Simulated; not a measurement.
**CH5SeSi radical: geometry optimisation**

Aim: relax CH5SeSi radical at this level.

Method: UKS PBE-D4/def2-SVP; program: unnamed code.

**1. The starting structure**

SMILES `C[SiH2][Se]`, 8 atoms, charge 0, spin multiplicity 2.

Atoms are counted from 1 here; the program's logs count them from 0.

Bond lengths: C1–Si2 1.887 Å, C1–H4 1.110 Å, C1–H5 1.108 Å, C1–H6 1.108 Å, Si2–Se3 2.284 Å, Si2–H7 1.508 Å, Si2–H8 1.513 Å. Angles: Si2–C1–H4 110.3°, Si2–C1–H5 110.7°, Si2–C1–H6 110.6°, H4–C1–H5 108.2°, H4–C1–H6 108.8°, H5–C1–H6 108.2°, C1–Si2–Se3 114.4°, C1–Si2–H7 110.5°, C1–Si2–H8 110.8°, Se3–Si2–H7 110.1°, Se3–Si2–H8 102.6°, H7–Si2–H8 108.1°.

Geometry (Å):

```csv
atom,x (Å),y (Å),z (Å)
C1,-0.6338,0.8002,-0.2034
Si2,0.5136,-0.6833,0.0026
Se3,1.5490,-0.7991,2.0356
H4,-1.1413,0.7595,-1.1897
H5,-0.0627,1.7484,-0.1460
H6,-1.4036,0.8101,0.5933
H7,1.5387,-0.7154,-1.1031
H8,-0.2678,-1.9775,-0.0451
```

**2. Relaxation**

Contents of input.yaml:

```yaml
crystal:
  periodic: [false, false, false]
  atoms:
    - { symbol: C, position_ang: [-0.633786, 0.800193, -0.203414] }
    - { symbol: Si, position_ang: [0.513641, -0.683345, 0.00261] }
    - { symbol: Se, position_ang: [1.548959, -0.799077, 2.035621] }
    - { symbol: H, position_ang: [-1.141278, 0.75951, -1.189746] }
    - { symbol: H, position_ang: [-0.062703, 1.748442, -0.146032] }
    - { symbol: H, position_ang: [-1.403649, 0.810074, 0.593322] }
    - { symbol: H, position_ang: [1.538668, -0.715355, -1.10305] }
    - { symbol: H, position_ang: [-0.267753, -1.977543, -0.04511] }
magnetization:
  spin_polarized: true
  initial_magnetization: 1
basis:
  gaussian: { orbitals: def2-SVP }
hamiltonian:
  xc: pbe
  dispersion: d4
output:
  forces: true
relax:
  f_tol: 0.003
  max_steps: 120
```

On the command line:

```bash
$ dft run input.yaml --threads 1 --pin off --max-ram 2560MiB --backend cpu --events-out ev --progress --plain --runs-dir out
```

Log:

```text
Warning: RAYON_NUM_THREADS=1 ignored (pool sized by the plan → 1); use --threads N
The last accepted step is kept in <dir> (removed where the run ends without a failure and the disk answers)
Engine: dft, x86_64-unknown-linux-gnu
Functional definition: PBE
  parameter kappa = 0.804
  parameter beta = 0.06672455060314922
  exchange = pbe_x(kappa = kappa, mu = beta*pi^2/3)
  correlation = pbe_c(beta = beta)
990 factors; their error is unknown
mean field evaluation 1: about -74312.4503 eV, gradient 3.6e1 eV
mean field evaluation 2: about -74290.7449 eV, gradient 6.1e1 eV
mean field evaluation 4: about -74318.8039 eV, gradient 6.2e0 eV
mean field evaluation 8: about -74319.0119 eV, gradient 1.6e-1 eV
mean field evaluation 16: about -74318.8767 eV, gradient 2.0e-3 eV
mean field evaluation 32: about -74318.8671 eV, gradient 9.1e-1 eV
mean field -74318.87669073 eV, -2731.1683432405 hartree, gradient 9.5e-6 eV, S^2 0.752013; 3 other end points of the search recorded, 0 dependent functions left out
the calculation of the forces begins
reference -74318.87672260 eV, -2731.1683444118 hartree; 30, 29 occupied and 59, 60 virtual orbitals, 990 factors
relax step   1: F+E_penalty+E_count = -74319.03392176 eV  Δ(F+E_penalty+E_count) = +0.000e0 eV  max|allowed force component| = 1.183e-2 eV/Å  Δτ_max = 0.0000 Å  (90 SCF iters, accepted)
these checks for a lower state are left out or cut short: starts, cluster_reference, orbital_swaps, neighbouring_geometries, increment
990 factors; their error is unknown
mean field -74318.87670885 eV, -2731.1683439062 hartree, gradient 6.8e-6 eV, S^2 0.752012; 0 other end points of the search recorded, 0 dependent functions left out
the calculation of the forces begins
reference -74318.87674071 eV, -2731.1683450773 hartree; 30, 29 occupied and 59, 60 virtual orbitals, 990 factors
relax step   2: F+E_penalty+E_count = -74319.03395168 eV  Δ(F+E_penalty+E_count) = -2.992e-5 eV  max|allowed force component| = 5.536e-3 eV/Å  Δτ_max = 0.0028 Å  (44 SCF iters, accepted)
these checks for a lower state are left out or cut short: starts, cluster_reference, orbital_swaps, neighbouring_geometries, increment
990 factors; their error is unknown
mean field evaluation 64: about -74318.8767 eV, gradient 1.2e-5 eV
mean field -74318.87672488 eV, -2731.1683444954 hartree, gradient 7.9e-6 eV, S^2 0.752011; 0 other end points of the search recorded, 0 dependent functions left out
the calculation of the forces begins
reference -74318.87675674 eV, -2731.1683456663 hartree; 30, 29 occupied and 59, 60 virtual orbitals, 990 factors
relax step   3: F+E_penalty+E_count = -74319.03396111 eV  Δ(F+E_penalty+E_count) = -9.425e-6 eV  max|allowed force component| = 3.317e-3 eV/Å  Δτ_max = 0.0026 Å  (45 SCF iters, accepted)
these checks for a lower state are left out or cut short: starts, cluster_reference, orbital_swaps, neighbouring_geometries, increment
990 factors; their error is unknown
mean field -74318.87673427 eV, -2731.1683448406 hartree, gradient 9.5e-6 eV, S^2 0.752011; 0 other end points of the search recorded, 0 dependent functions left out
the calculation of the forces begins
reference -74318.87676614 eV, -2731.1683460116 hartree; 30, 29 occupied and 59, 60 virtual orbitals, 990 factors
relax step   4: F+E_penalty+E_count = -74319.03396219 eV  Δ(F+E_penalty+E_count) = -1.084e-6 eV  max|allowed force component| = 9.508e-4 eV/Å  Δτ_max = 0.0009 Å  (37 SCF iters, accepted)
990 factors; their error is unknown
mean field evaluation 96: about -74318.8767 eV, gradient 2.1e-3 eV
mean field -74318.87673427 eV, -2731.1683448406 hartree, gradient 9.5e-6 eV, S^2 0.752011; 4 other end points of the search recorded, 0 dependent functions left out
the calculation of the forces begins
reference -74318.87676614 eV, -2731.1683460116 hartree; 30, 29 occupied and 59, 60 virtual orbitals, 990 factors
Total energy: -74319.03399405 eV, -2731.1741240309 hartree
Atom 0 at    -0.634248     0.799667    -0.203194 Å, force     0.000784    -0.000514     0.000098 eV/Å
Atom 1 at     0.511727    -0.684662     0.004287 Å, force    -0.000951     0.000178    -0.000915 eV/Å
Atom 2 at     1.553700    -0.796207     2.033670 Å, force     0.000187     0.000080     0.000435 eV/Å
Atom 3 at    -1.139919     0.760226    -1.190531 Å, force    -0.000015    -0.000038     0.000040 eV/Å
Atom 4 at    -0.061937     1.747079    -0.144069 Å, force    -0.000038     0.000064     0.000220 eV/Å
Atom 5 at    -1.405833     0.810457     0.591849 Å, force    -0.000324     0.000143     0.000007 eV/Å
Atom 6 at     1.538810    -0.715678    -1.099553 Å, force     0.000173    -0.000030    -0.000109 eV/Å
Atom 7 at    -0.270200    -1.977983    -0.048257 Å, force     0.000183     0.000117     0.000223 eV/Å
Dipole moment:    -0.200997     0.150373    -0.211731 e Å
```

Run time: 30 s. Hardware: 1 thread of Intel Xeon 6975P-C (Granite Rapids), shared host; peak memory 0.23 GiB.

Relaxation path:

```csv
step,energy from step 1 (eV),largest force component (eV/Å)
1,0.0000,0.0118
2,0.0000,0.0055
3,0.0000,0.0033
4,0.0000,0.0010
```

Bond lengths before and after, largest changes first:

```csv
bond,before (Å),after (Å),change (Å)
Si2–Se3,2.284,2.284,-0.000
Si2–H8,1.513,1.512,-0.000
C1–Si2,1.887,1.887,-0.000
Si2–H7,1.508,1.508,+0.000
C1–H4,1.110,1.110,+0.000
C1–H6,1.108,1.108,-0.000
C1–H5,1.108,1.108,+0.000
```

**3. Summary of results**

| quantity | value |
| --- | --- |
| energy gained | 0.0000 eV |
| root mean square move | 0.003 Å |
| dipole moment | 1.58 D |

In words: Bond lengths: C1–Si2 1.887 Å, C1–H4 1.110 Å, C1–H5 1.108 Å, C1–H6 1.108 Å, Si2–Se3 2.284 Å, Si2–H7 1.508 Å, Si2–H8 1.512 Å. Angles: Si2–C1–H4 110.3°, Si2–C1–H5 110.7°, Si2–C1–H6 110.6°, H4–C1–H5 108.2°, H4–C1–H6 108.7°, H5–C1–H6 108.2°, C1–Si2–Se3 114.4°, C1–Si2–H7 110.4°, C1–Si2–H8 110.8°, Se3–Si2–H7 109.8°, Se3–Si2–H8 103.0°, H7–Si2–H8 108.0°. No frequencies were computed here.
